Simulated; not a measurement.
# Na4Er: from a guess to a relaxed structure

The task: take a trial cell of Na4Er to zero force and stress.

Method: DFT PBE, scalar-relativistic, plane waves, PAW; 4f electrons in the core of a trivalent norm-conserving potential.

## 1. The starting structure

Symmetry: Pm-3m, No. 221, cubic system. The conventional cell has a = 4.987 Å, b = 4.987 Å, c = 4.987 Å, α = 90.00°, β = 90.00°, γ = 90.00°. Na (site symmetry 4/mmm) has 2 Er at 2.49 Å in its first shell of neighbours. Na (site symmetry m-3m) has 12 Na at 3.53 Å in its first shell of neighbours. Around Er (site symmetry m-3m) lie 6 Na at 2.49 Å.

Structure file:

```cif
data_structure
_symmetry_space_group_name_H-M 'P 1'
_symmetry_Int_Tables_number 1
_cell_length_a 4.9873
_cell_length_b 4.9873
_cell_length_c 4.9873
_cell_angle_alpha 90.000
_cell_angle_beta 90.000
_cell_angle_gamma 90.000
_cell_volume 124.05
loop_
_atom_site_label
_atom_site_type_symbol
_atom_site_fract_x
_atom_site_fract_y
_atom_site_fract_z
_atom_site_occupancy
Na1 Na 0.00000 0.50000 0.50000 1
Na2 Na 0.50000 0.00000 0.50000 1
Na3 Na 0.50000 0.50000 0.00000 1
Na4 Na 0.00000 0.00000 0.00000 1
Er1 Er 0.50000 0.50000 0.50000 1
```

The cell is invented: random cell by space group and Wyckoff sites (Pm-3m, No. 221). Lengths come from tabulated atomic sizes and are only a guess.

## 2. The guess as it stands, on a coarse mesh

input.yaml reads:

```yaml
crystal:
  lattice:
    - [4.98726211, 0.0, 0.0]
    - [0.0, 4.98726211, 0.0]
    - [0.0, 0.0, 4.98726211]
  atoms:
    - { symbol: Na, position: [0.0, 0.5, 0.5] }
    - { symbol: Na, position: [0.5, 0.0, 0.5] }
    - { symbol: Na, position: [0.5, 0.5, 0.0] }
    - { symbol: Na, position: [0.0, 0.0, 0.0] }
    - { symbol: Er, position: [0.5, 0.5, 0.5] }
basis:
  ecutwfc: 770
kpoints:
  mp_grid: { grid: [4, 4, 4] }
hamiltonian:
  xc: pbe
  pseudopotentials:
    kind: paw
    paw: { Er: "pseudopotentials/pbe/nc/lanthanide_3plus/Er.nc.paw" }
scf:
  occupations: { method: gaussian, width: 0.1 }
  lower_state_search: "off"
output:
  forces: true
  stress: true
  eigenvalues: true
```

Command:

```sh
dft run input.yaml --threads 1 --pin off --max-ram 2560MiB --backend cpu --events-out ev --progress --plain --runs-dir out
```

Output (excerpt; [...] marks lines left out):

```text
Warning: RAYON_NUM_THREADS=1 ignored (pool sized by the plan → 1); use --threads N
Er: read from a norm-conserving record beside PAW files; such a site has no one-centre terms, and under a hybrid no exact exchange with its core (scaled_semilocal), whatever hamiltonian.pseudopotentials.frozen_core_exchange says
[...]
Pseudopotentials: kind: paw
Pseudopotential: Na, paw, valence charge 9, recommended cutoff 420 eV (normal), Na.paw
Pseudopotential: Er, nc, valence charge 11, recommended cutoff 761.918815 eV (normal), <dir>
Functional definition: PBE
[...]
Crystal: 5 atoms, lattice volume = 124.047 Å³
Basis set: ecut = 770 eV, 6031 PW (Γ), exchange–correlation on 96×96×96 points (8 copies of the dense FFT grid, shifted against one another)
Bands: 29, of which v1, the nominal top of the filled ones, is band 24 counted from 1 (23 counted from 0)
Symmetry: 48 space group operations
Space group: Pm-3m (ITA 221), of the structure as read, at distance tolerance 5.0e-5 Å
k-points: 10 of 64
[...]
SCF iter   1: F=—  HF=-7166.184571 eV  |F-HF|=—  |Δ(HF+E_count)|=         —  Δρ=1.32e-2  dr2=2.34e-1  ethr=3.10e-3  ⟨swp⟩=5.6  Hψ=1235  notcnv=0
[...]
SCF iter   8: F=-7166.143355 eV  HF=-7166.143355 eV  |F-HF|=3.41e-8  |Δ(HF+E_count)|=   2.29e-7  Δρ=6.46e-6  dr2=6.70e-8  ethr=2.13e-10  ⟨swp⟩=6.7  Hψ=1231  notcnv=0
[...]
SCF converged after 8 iterations
Free energy (F): -7166.143355 eV
[...]
E sigma→0 (E₀):  -7166.132586 eV
Entropy (-TS):   -0.021538 eV (-4.308 meV/atom)
Fermi energy:    5.527926 eV
[...]
--- Forces (eV/Å), atoms counted from 1 ---
  atom   1  Na     0.00000000    -0.00000000    -0.00000000
  atom   2  Na     0.00000000    -0.00000000     0.00000000
  atom   3  Na     0.00000000     0.00000000     0.00000000
  atom   4  Na    -0.00000000     0.00000000     0.00000000
  atom   5  Er     0.00000000    -0.00000000     0.00000000
[...]
--- Stress (GPa, compression-positive) ---
       14.881951       0.000000       0.000000
       -0.000000      14.881951       0.000000
       -0.000000       0.000000      14.881951
  P = ⅓ Tr σ = 14.8820 GPa (148.820 kbar)
--- Band table (eV; the first three rows and the last of 10) ---
[...]
```

It took 7.2 s on 1 thread of Intel Xeon at 2.50GHz (Skylake/Cascade Lake), shared host; peak memory 0.44 GiB.

The probe gives pressure 14.9 GPa, largest force 0.00 eV/Å, gap on this mesh none (metal). A cheap, loose relaxation comes first.

## 3. A loose first relaxation

input.yaml, as its differences from that of step 2:

```diff
@@ -27 +27,6 @@
   eigenvalues: true
+relax:
+  adjacent_minimum: "off"
+  f_tol: 0.04
+  max_steps: 70
+  cell: { stress_tol: 0.4 }
```

Command:

```sh
dft run input.yaml --threads 1 --pin off --max-ram 2560MiB --backend cpu --events-out ev --progress --plain --runs-dir out
```

Output:

```text
Warning: RAYON_NUM_THREADS=1 ignored (pool sized by the plan → 1); use --threads N
Er: read from a norm-conserving record beside PAW files; such a site has no one-centre terms, and under a hybrid no exact exchange with its core (scaled_semilocal), whatever hamiltonian.pseudopotentials.frozen_core_exchange says
Engine: dft, x86_64-unknown-linux-gnu
Pseudopotentials: kind: paw
Pseudopotential: Na, paw, valence charge 9, recommended cutoff 420 eV (normal), Na.paw
Pseudopotential: Er, nc, valence charge 11, recommended cutoff 761.918815 eV (normal), <dir>
Functional definition: PBE
  parameter kappa = 0.804
  parameter beta = 0.06672455060314922
  exchange = pbe_x(kappa = kappa, mu = beta*pi^2/3)
  correlation = pbe_c(beta = beta)
Crystal: 5 atoms, lattice volume = 124.047 Å³
Basis set: ecut = 770 eV, 6031 PW (Γ), exchange–correlation on 96×96×96 points (8 copies of the dense FFT grid, shifted against one another)
Bands: 29, of which v1, the nominal top of the filled ones, is band 24 counted from 1 (23 counted from 0)
Symmetry: 48 space group operations
Space group: Pm-3m (ITA 221), of the structure as read, at distance tolerance 5.0e-5 Å
k-points: 10 of 64
Non-local potential: Na, projectors of the file, l = 0: 3, l = 1: 2, l = 2: 1
Non-local potential: Er, projectors of the file, l = 0: 2, l = 1: 2, l = 2: 2, l = 3: 1
PAW form: soft (Blöchl's): semilocal exchange-correlation on the pseudo side does not see the compensation charge
PAW one-centre angular grid: Na, 110 points (default); XC on 64 Gauss nodes
Initial density: superposition of atomic densities (chi_scale 0.1, normalization cell, long waves kept (reshape's long-wave potential 0.00 eV rms))
Initial wavefunctions: pseudopotential atomic-orbital guess
Functional: x = pbe(κ = 0.804, μ = 0.2195149727645171), c = pbe(β = 0.06672455060314922)
SCF iter   1: F=—  HF=-7166.184571 eV  |F-HF|=—  |Δ(HF+E_count)|=         —  Δρ=1.32e-2  dr2=2.34e-1  ethr=3.10e-3  ⟨swp⟩=5.6  Hψ=1235  notcnv=0
preconditioner: auto → Kerker (q_TF=auto, 2.321 Å⁻¹)  [metal: Δε(μ)=0.086 eV  Ē_g=2.527 eV  σ=0.100 eV  W_gap=0.45  n_scr=26 (ndim 8)  ℏωp=8.8 eV  f_vac=0.000  D(μ)=4.44/eV (n_scr^D=32)]
SCF iter   2: F=—  HF=-7166.166053 eV  |F-HF|=—  |Δ(HF+E_count)|=   1.85e-2  Δρ=8.49e-3  dr2=1.05e-1  ethr=4.99e-4  ⟨swp⟩=2.0  Hψ=394  notcnv=0  defer=1
SCF iter   3: F=—  HF=-7166.144327 eV  |F-HF|=—  |Δ(HF+E_count)|=   2.17e-2  Δρ=1.64e-3  dr2=4.13e-3  ethr=2.23e-4  ⟨swp⟩=2.0  Hψ=343  notcnv=0  defer=1
SCF iter   4: F=—  HF=-7166.143536 eV  |F-HF|=—  |Δ(HF+E_count)|=   7.91e-4  Δρ=6.43e-4  dr2=5.63e-4  ethr=8.78e-6  ⟨swp⟩=2.6  Hψ=528  notcnv=0  defer=1
SCF iter   5: F=—  HF=-7166.143406 eV  |F-HF|=—  |Δ(HF+E_count)|=   1.31e-4  Δρ=1.51e-4  dr2=4.99e-5  ethr=1.20e-6  ⟨swp⟩=3.0  Hψ=554  notcnv=0  defer=1
SCF iter   6: F=—  HF=-7166.143357 eV  |F-HF|=—  |Δ(HF+E_count)|=   4.87e-5  Δρ=5.16e-5  dr2=5.23e-6  ethr=1.06e-7  ⟨swp⟩=2.0  Hψ=324  notcnv=0  defer=1
SCF iter   7: F=—  HF=-7166.143356 eV  |F-HF|=—  |Δ(HF+E_count)|=   1.35e-6  Δρ=2.28e-5  dr2=7.22e-7  ethr=1.11e-8  ⟨swp⟩=2.0  Hψ=489  notcnv=0  defer=1
SCF iter   8: F=-7166.143355 eV  HF=-7166.143355 eV  |F-HF|=3.40e-8  |Δ(HF+E_count)|=   2.29e-7  Δρ=6.45e-6  dr2=6.69e-8  ethr=2.13e-10  ⟨swp⟩=6.7  Hψ=1232  notcnv=0
SCF 1 converged in 8 iterations: F = -7166.143355 eV  dr2 = 6.69e-8
relax step   1: F+E_penalty+E_count = -7166.14335529 eV  Δ(F+E_penalty+E_count) = +0.000e0 eV  max|allowed force component| = 2.006e-28 eV/Å  Δτ_max = 0.0000 Å  P = +14.882 GPa  Ω = 124.047 Å³  (8 SCF iters, dr2 threshold 1.00e-7 eV, accepted)
Crystal: 5 atoms, lattice volume = 143.374 Å³
Basis set: ecut = 770 eV, 6979 PW (Γ), exchange–correlation on 96×96×96 points (8 copies of the dense FFT grid, shifted against one another)
Initial density: handed on by an earlier stage of this run
Initial wavefunctions: those handed on with the density
iter 1 solved again at ethr=2.14e-4 eV; its pass at ethr=3.10e-3 eV (dr2=1.01e-1 eV) is discarded
SCF iter   1: F=—  HF=-7167.612322 eV  |F-HF|=—  |Δ(HF+E_count)|=         —  Δρ=6.34e-3  dr2=9.95e-2  ethr=2.14e-4  ⟨swp⟩=1.2  Hψ=1602  notcnv=0
preconditioner: auto → Kerker (q_TF=auto, 2.265 Å⁻¹)  [metal: Δε(μ)=0.011 eV  Ē_g=2.396 eV  σ=0.100 eV  W_gap=0.06  n_scr=26 (ndim 8)  ℏωp=8.2 eV  f_vac=0.000  D(μ)=4.64/eV (n_scr^D=32)]
SCF iter   2: F=—  HF=-7167.598907 eV  |F-HF|=—  |Δ(HF+E_count)|=   1.34e-2  Δρ=3.79e-3  dr2=3.16e-2  ethr=2.12e-4  ⟨swp⟩=2.0  Hψ=315  notcnv=0
SCF iter   3: F=—  HF=-7167.593973 eV  |F-HF|=—  |Δ(HF+E_count)|=   4.93e-3  Δρ=8.84e-4  dr2=1.75e-3  ethr=6.72e-5  ⟨swp⟩=2.0  Hψ=345  notcnv=0
SCF iter   4: F=—  HF=-7167.593748 eV  |F-HF|=—  |Δ(HF+E_count)|=   2.25e-4  Δρ=4.04e-4  dr2=1.59e-4  ethr=3.72e-6  ⟨swp⟩=2.1  Hψ=438  notcnv=0
SCF iter   5: F=—  HF=-7167.593808 eV  |F-HF|=—  |Δ(HF+E_count)|=   5.98e-5  Δρ=8.71e-5  dr2=1.30e-5  ethr=3.39e-7  ⟨swp⟩=2.0  Hψ=493  notcnv=0
SCF iter   6: F=—  HF=-7167.593809 eV  |F-HF|=—  |Δ(HF+E_count)|=   1.22e-6  Δρ=1.72e-5  dr2=1.22e-6  ethr=2.77e-8  ⟨swp⟩=2.0  Hψ=329  notcnv=0
SCF iter   7: F=-7167.593809 eV  HF=-7167.593809 eV  |F-HF|=8.86e-8  |Δ(HF+E_count)|=   1.72e-7  Δρ=7.39e-6  dr2=1.98e-7  ethr=1.06e-9  ⟨swp⟩=5.9  Hψ=1238  notcnv=0
SCF 2 converged in 7 iterations: F = -7167.593809 eV  dr2 = 1.98e-7
relax step   2: F+E_penalty+E_count = -7167.59380915 eV  Δ(F+E_penalty+E_count) = -1.450e0 eV  max|allowed force component| = 1.374e-29 eV/Å  Δτ_max = 0.0000 Å  P = +9.637 GPa  Ω = 143.374 Å³  energy of the carried Pulay correction = -3.146e-4 eV  (7 SCF iters, dr2 threshold 5.00e-7 eV, accepted)
Crystal: 5 atoms, lattice volume = 164.590 Å³
Basis set: ecut = 770 eV, 8025 PW (Γ), exchange–correlation on 96×96×96 points (8 copies of the dense FFT grid, shifted against one another)
iter 1 solved again at ethr=1.23e-4 eV; its pass at ethr=3.10e-3 eV (dr2=5.79e-2 eV) is discarded
SCF iter   1: F=—  HF=-7168.618959 eV  |F-HF|=—  |Δ(HF+E_count)|=         —  Δρ=3.69e-3  dr2=5.41e-2  ethr=1.23e-4  ⟨swp⟩=1.7  Hψ=1618  notcnv=0
preconditioner: auto → Resta (q_TF=auto, 2.214 Å⁻¹)  ε∞=13.6  [insulator: Δε(μ)=0.135 eV  Ē_g=2.160 eV  σ=0.100 eV  W_gap=0.54  n_scr=26 (ndim 8)  ℏωp=7.7 eV  f_vac=0.000  D(μ)=4.14/eV (n_scr^D=26)  ε∞_Penn≈13.6]
SCF iter   2: F=—  HF=-7168.609158 eV  |F-HF|=—  |Δ(HF+E_count)|=   9.80e-3  Δρ=2.07e-3  dr2=1.20e-2  ethr=1.15e-4  ⟨swp⟩=2.0  Hψ=313  notcnv=0
SCF iter   3: F=—  HF=-7168.606889 eV  |F-HF|=—  |Δ(HF+E_count)|=   2.27e-3  Δρ=6.75e-4  dr2=1.28e-3  ethr=2.55e-5  ⟨swp⟩=2.0  Hψ=324  notcnv=0
SCF iter   4: F=—  HF=-7168.606644 eV  |F-HF|=—  |Δ(HF+E_count)|=   2.45e-4  Δρ=2.26e-4  dr2=4.82e-5  ethr=2.73e-6  ⟨swp⟩=2.0  Hψ=434  notcnv=0
SCF iter   5: F=—  HF=-7168.606630 eV  |F-HF|=—  |Δ(HF+E_count)|=   1.39e-5  Δρ=6.51e-5  dr2=7.41e-6  ethr=1.02e-7  ⟨swp⟩=2.0  Hψ=468  notcnv=0
SCF iter   6: F=—  HF=-7168.606631 eV  |F-HF|=—  |Δ(HF+E_count)|=   5.04e-7  Δρ=1.22e-5  dr2=5.14e-7  ethr=1.06e-9  ⟨swp⟩=5.8  Hψ=1492  notcnv=0
SCF iter   7: F=-7168.606631 eV  HF=-7168.606631 eV  |F-HF|=1.68e-8  |Δ(HF+E_count)|=  7.74e-10  Δρ=3.89e-6  dr2=5.22e-8  ethr=1.06e-9  ⟨swp⟩=4.1  Hψ=997  notcnv=0
SCF 3 converged in 7 iterations: F = -7168.606631 eV  dr2 = 5.22e-8
relax step   3: F+E_penalty+E_count = -7168.60663074 eV  Δ(F+E_penalty+E_count) = -1.013e0 eV  max|allowed force component| = 1.213e-29 eV/Å  Δτ_max = 0.0000 Å  P = +5.928 GPa  Ω = 164.590 Å³  energy of the carried Pulay correction = -6.120e-4 eV  (7 SCF iters, dr2 threshold 5.00e-7 eV, accepted)
[... 13 lines left out ...]
relax step   4: F+E_penalty+E_count = -7169.25676296 eV  Δ(F+E_penalty+E_count) = -6.501e-1 eV  max|allowed force component| = 1.061e-29 eV/Å  Δτ_max = 0.0000 Å  P = +3.367 GPa  Ω = 187.482 Å³  energy of the carried Pulay correction = -8.884e-4 eV  (7 SCF iters, dr2 threshold 5.00e-7 eV, accepted)
[... 12 lines left out ...]
relax step   5: F+E_penalty+E_count = -7169.63777362 eV  Δ(F+E_penalty+E_count) = -3.810e-1 eV  max|allowed force component| = 8.627e-29 eV/Å  Δτ_max = 0.0000 Å  P = +1.546 GPa  Ω = 213.071 Å³  energy of the carried Pulay correction = -1.154e-3 eV  (7 SCF iters, dr2 threshold 5.00e-7 eV, accepted)
[... 12 lines left out ...]
relax step   6: F+E_penalty+E_count = -7169.78512903 eV  Δ(F+E_penalty+E_count) = -1.474e-1 eV  max|allowed force component| = 2.142e-29 eV/Å  Δτ_max = 0.0000 Å  P = +0.229 GPa  Ω = 240.888 Å³  energy of the carried Pulay correction = -1.403e-3 eV  (7 SCF iters, dr2 threshold 5.00e-7 eV, accepted)
[... 12 lines left out ...]
relax step   7: F+E_penalty+E_count = -7169.97214252 eV  Δ(F+E_penalty+E_count) = -1.870e-1 eV  max|allowed force component| = 1.523e-29 eV/Å  Δτ_max = 0.0000 Å  P = +0.943 GPa  Ω = 240.888 Å³  stress off target by 9.43e-1 GPa  SCF on the basis re-selected at this cell (its energy is not comparable with the rows above)  (7 SCF iters)
[... 12 lines left out ...]
relax step   8: F+E_penalty+E_count = -7170.07122048 eV  Δ(F+E_penalty+E_count) = -9.908e-2 eV  max|allowed force component| = 5.041e-29 eV/Å  Δτ_max = 0.0000 Å  P = +0.195 GPa  Ω = 270.083 Å³  energy of the carried Pulay correction = -3.964e-4 eV  (6 SCF iters, dr2 threshold 5.00e-7 eV, accepted)
[... 13 lines left out ...]
relax step   9: F+E_penalty+E_count = -7170.07688319 eV  Δ(F+E_penalty+E_count) = -5.663e-3 eV  max|allowed force component| = 7.356e-30 eV/Å  Δτ_max = 0.0000 Å  P = +0.020 GPa  Ω = 278.867 Å³  energy of the carried Pulay correction = -5.268e-4 eV  (7 SCF iters, accepted)
iter 1 solved again at ethr=7.90e-8 eV; its pass at ethr=3.10e-3 eV (dr2=3.71e-5 eV) is discarded
SCF iter   1: F=—  HF=-7170.076938 eV  |F-HF|=—  |Δ(HF+E_count)|=         —  Δρ=1.20e-4  dr2=2.06e-6  ethr=7.90e-8  ⟨swp⟩=4.1  Hψ=2254  notcnv=0
preconditioner: auto → Kerker (q_TF=auto, 2.028 Å⁻¹)  [metal: Δε(μ)=0.096 eV  Ē_g=1.665 eV  σ=0.100 eV  W_gap=0.50  n_scr=32 (ndim 8)  ℏωp=5.9 eV  f_vac=0.000  D(μ)=6.59/eV (n_scr^D=32)]
SCF iter   2: F=—  HF=-7170.077858 eV  |F-HF|=—  |Δ(HF+E_count)|=   9.20e-4  Δρ=6.10e-5  dr2=3.48e-7  ethr=4.39e-9  ⟨swp⟩=2.0  Hψ=454  notcnv=0
SCF iter   3: F=—  HF=-7170.078092 eV  |F-HF|=—  |Δ(HF+E_count)|=   2.34e-4  Δρ=1.92e-5  dr2=5.37e-8  ethr=7.41e-10  ⟨swp⟩=2.0  Hψ=535  notcnv=0
SCF iter   4: F=—  HF=-7170.078115 eV  |F-HF|=—  |Δ(HF+E_count)|=   2.29e-5  Δρ=4.53e-6  dr2=7.45e-9  ethr=1.14e-10  ⟨swp⟩=2.0  Hψ=524  notcnv=0
SCF iter   5: F=-7170.078116 eV  HF=-7170.078116 eV  |F-HF|=1.61e-8  |Δ(HF+E_count)|=   1.31e-6  Δρ=6.67e-7  dr2=1.92e-9  ethr=6.81e-12  ⟨swp⟩=5.3  Hψ=1102  notcnv=0
SCF 10 converged in 5 iterations: F = -7170.078116 eV  dr2 = 1.92e-9
relax step  10: F+E_penalty+E_count = -7170.07811606 eV  Δ(F+E_penalty+E_count) = -1.233e-3 eV  max|allowed force component| = 1.694e-29 eV/Å  Δτ_max = 0.0000 Å  P = +0.030 GPa  Ω = 278.867 Å³  stress off target by 3.00e-2 GPa  SCF on the basis re-selected at this cell (its energy is not comparable with the rows above)  (5 SCF iters)
basis re-selected at this cell: Δ(F+E_penalty+E_count) = -1.233e-3 eV, ΔP = +0.010 GPa vs the last step (what re-selecting the basis moved, of the pressure what is left beyond the Pulay correction that the steps carried, after the strain that the cell walked since its last selection, with what the two solves' SCF thresholds leave and, on support functions, any second-order correction that the steps lacked; it is no measure of the basis error at this ecutwfc). This SCF's stress stands 3.00e-2 GPa from its target on what of the cell is left free (relax.cell.stress_tol is 4.00e-1 GPa) and its largest allowed force component is 1.69e-29 eV/Å (relax.f_tol is 4.00e-2 eV/Å): within both
SCF converged after 5 iterations
Free energy (F): -7170.078116 eV
Harris-Foulkes:  -7170.078116 eV  (|F-HF|=1.61e-8)
Internal energy: -7170.045134 eV  (E = F + TS)
E sigma→0 (E₀):  -7170.061625 eV
Entropy (-TS):   -0.032982 eV (-6.596 meV/atom)
Fermi energy:    1.027989 eV
--- Per-component energies (eV) ---
  E_band       = -1247.663942
  E_kinetic    = 778.463459
  E_local      = -7347.854803  (includes V_loc(G=0)·N_el)
  E_nonlocal   = 454.730452
  E_hartree    = 2712.499689
  E_xc         = -461.966894
  E_vxc        = -398.028510  (∫ρ·V_xc dr)
  E_paw        = -1052.755171  (= ΣΔE_a)
  E_vpaw       = -159.976622  (= ΣTr[D̂ρ^β])
  E_aug_tail   = 0.000006  (compensation charges beyond the density's cutoff)
  E_ewald      = -2253.161873
  E_smearing   = -0.032982  (= −TS)
  E_closure    = 0.000000  (closes the sum)
  Σ components = -7170.078116   (vs F -7170.078116, Δ=0.00e0)
--- Forces (eV/Å), atoms counted from 1 ---
  atom   1  Na     0.00000000     0.00000000    -0.00000000
  atom   2  Na    -0.00000000     0.00000000    -0.00000000
  atom   3  Na    -0.00000000    -0.00000000     0.00000000
  atom   4  Na    -0.00000000    -0.00000000     0.00000000
  atom   5  Er     0.00000000     0.00000000    -0.00000000
  max |Σ_I F_I| component: 2.31e-29 eV/Å
--- Stress (GPa, compression-positive) ---
        0.029974       0.000000      -0.000000
        0.000000       0.029974      -0.000000
       -0.000000      -0.000000       0.029974
  P = ⅓ Tr σ = 0.0300 GPa (0.300 kbar)
--- Band table (eV; the first three rows and the last of 10) ---
  k-point 0: bands = ["-52.6607", "-51.8443", "-51.7831", "-51.7831", "-51.7815", "-25.6034", "-25.6034", "-25.6034", "-24.5714", "-24.5714", "-24.5714", "-23.7356", "-23.7356", "-23.7356", "-23.6931", "-23.6931", "-23.6931", "-23.6930", "-23.6930", "-23.6930", "-2.0837", "0.8468", "0.8468", "1.5629", "1.7547", "1.7547", "1.7547", "1.8304", "1.8304"]
  k-point 1: bands = ["-52.6607", "-51.8440", "-51.7831", "-51.7831", "-51.7817", "-25.6034", "-25.6034", "-25.6011", "-24.5714", "-24.5714", "-24.5714", "-23.7389", "-23.7356", "-23.7356", "-23.6931", "-23.6931", "-23.6931", "-23.6930", "-23.6930", "-23.6930", "-1.9045", "0.3242", "0.8982", "1.2342", "1.5448", "1.5448", "1.7694", "2.1282", "2.1282"]
  k-point 2: bands = ["-52.6607", "-51.8438", "-51.7831", "-51.7831", "-51.7820", "-25.6033", "-25.6033", "-25.5987", "-24.5714", "-24.5714", "-24.5714", "-23.7421", "-23.7356", "-23.7356", "-23.6931", "-23.6931", "-23.6931", "-23.6931", "-23.6931", "-23.6930", "-1.6414", "-0.2792", "0.9540", "1.4154", "1.4569", "1.4569", "1.7844", "2.3276", "2.3276"]
  k-point 9: bands = ["-52.6607", "-51.8426", "-51.7831", "-51.7831", "-51.7831", "-25.5986", "-25.5986", "-25.5986", "-24.5714", "-24.5714", "-24.5714", "-23.7440", "-23.7412", "-23.7412", "-23.6941", "-23.6941", "-23.6941", "-23.6922", "-23.6922", "-23.6922", "-0.8083", "0.9114", "0.9114", "0.9114", "0.9238", "0.9238", "0.9238", "1.6797", "1.6797"]
--- Relaxed structure (8 steps of the walk, 8 accepted, 2 SCFs on fresh bases) ---
  F+E_penalty+E_count = -7170.07811606 eV   max|allowed force component| = 1.694e-29 eV/Å   (the final SCF, on the basis selected at the relaxed cell)
  cell:  # Å, volume = 278.8673 Å³
    - [6.533299167547107, -1.0865454769584658e-32, 2.9530925813937614e-33]
    - [-7.013594880810183e-33, 6.533299167547107, -7.7037197775489426e-34]
    - [2.1827206036388674e-33, -7.7037197775489426e-34, 6.533299167547107]
  atoms:
    - { symbol: Na, position: [-4.247867651688544e-35, 0.5, 0.5] }
    - { symbol: Na, position: [0.5, -2.432869655132217e-34, 0.5] }
    - { symbol: Na, position: [0.5, 0.5, -6.178716584476951e-35] }
    - { symbol: Na, position: [-6.796588242923813e-34, -2.497231286225342e-34, -4.891483962713336e-35] }
    - { symbol: Er, position: [0.5, 0.5, 0.5] }
```

It took 2.3 min on 1 thread of Intel Xeon at 2.50GHz (Skylake/Cascade Lake), shared host; peak memory 0.65 GiB.

Step by step:

| step | E - E(step 1) (eV/cell) | largest force component (eV/Å) | pressure (GPa) | volume (Å³) |
| --- | --- | --- | --- | --- |
| 1 | 0.0000 | 0.0000 | 14.88 | 124.05 |
| 2 | -1.4505 | 0.0000 | 9.64 | 143.37 |
| 3 | -2.4633 | 0.0000 | 5.93 | 164.59 |
| 4 | -3.1134 | 0.0000 | 3.37 | 187.48 |
| 5 | -3.4944 | 0.0000 | 1.55 | 213.07 |
| 6 | -3.6418 | 0.0000 | 0.23 | 240.89 |
| 7 | -3.8288 | 0.0000 | 0.94 | 240.89 |
| 8 | -3.9279 | 0.0000 | 0.19 | 270.08 |
| 9 | -3.9335 | 0.0000 | 0.02 | 278.87 |
| 10 | -3.9348 | 0.0000 | 0.03 | 278.87 |

Step 1 is the start. Steps 7, 10 each repeat the geometry before them on a plane-wave basis chosen anew, so the energy can jump there without any move.

|  | before | after | change |
| --- | --- | --- | --- |
| a (Å) | 4.987 | 6.533 | +31.0 % |
| b (Å) | 4.987 | 6.533 | +31.0 % |
| c (Å) | 4.987 | 6.533 | +31.0 % |
| volume (Å³/atom) | 24.81 | 55.77 | +124.8 % |
| shortest distance (Å) | 2.494 | 3.267 | +31.0 % |
| space group (0.01 Å) | Pm-3m | Pm-3m | same |

Forces and stress were held to the start's 48 operations: a distortion of lower symmetry was not tested.

(Part 1 of 2 ends here.)
